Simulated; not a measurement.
# Ionisation of Fr⁺: one atom, several choices of exchange strength α

An exercise on one series of results from a longer session: the logs are not shown, and one member is left open.

The numbers are computed with a radial shooting solver on a logarithmic mesh, Libxc functionals (scalar-relativistic Kohn-Sham, spin-polarised, spherical densities, finite nucleus; open shells are filled with parallel spins first), except any that are marked as measured or tabulated.

**Starting point**

```
element       : francium (Z = 87)
charge        : +1
electrons     : 86
configuration : [Rn]
ion           : Fr²⁺, [Hg] 6p5
choices       : α = 0.667; α = 0.834; α = 0.837; α = 0.918; α = 0.944
```

Outer shells as boxes (Hund's rule):

Fr⁺
```
[Xe] core
4f [↑↓][↑↓][↑↓][↑↓][↑↓][↑↓][↑↓]
5d [↑↓][↑↓][↑↓][↑↓][↑↓]
6s [↑↓]
6p [↑↓][↑↓][↑↓]
```

Fr²⁺
```
[Hg] core
6p [↑↓][↑↓][↑ ]
```

Set-up of the first run:

The run's settings:

```text
Z 87
configuration [Rn]
relativity scalar-relativistic
functional xalpha 0.667
spin polarised
nucleus finite rms 5.6951 fm
c 137.035999084
```

Steps of the session up to this table: α = 0.667: Fr⁺.

One of the session's tables, all rows but one given; the rest of the session is left out.

It belongs to the step «α = 0.667: Fr⁺». Sizes of the orbitals, from the radial functions (bohr):

```
level     <r>  outermost maximum (interpolated)  90 % within  nodes
   4p  0.3754                             0.352        0.543      2
   4d  0.3916                             0.356        0.581      1
   4f  0.3973                             0.314        0.622      0
   5s       ?                                 ?            ?      ?
   5p  0.8476                             0.782         1.21      3
   5d   1.036                             0.908         1.53      2
   6s   1.761                              1.58         2.53      5
   6p   2.251                              1.94         3.30      4
```

**Question.** Estimate the row for 5s.

**Answer.** <r>: 0.7497; outermost maximum (interpolated): 0.704; 90 % within: 1.06; nodes: 4. In the column «<r>» it lies between 4f (0.3973) and 5p (0.8476).

Limits of these values: Open shells are spherical and high-spin; term and fine-structure splittings are not resolved.

Cost: 10 timed runs behind this took 0.28 to 0.3 s of wall time each (median 0.3 s), on one thread (processor not recorded).
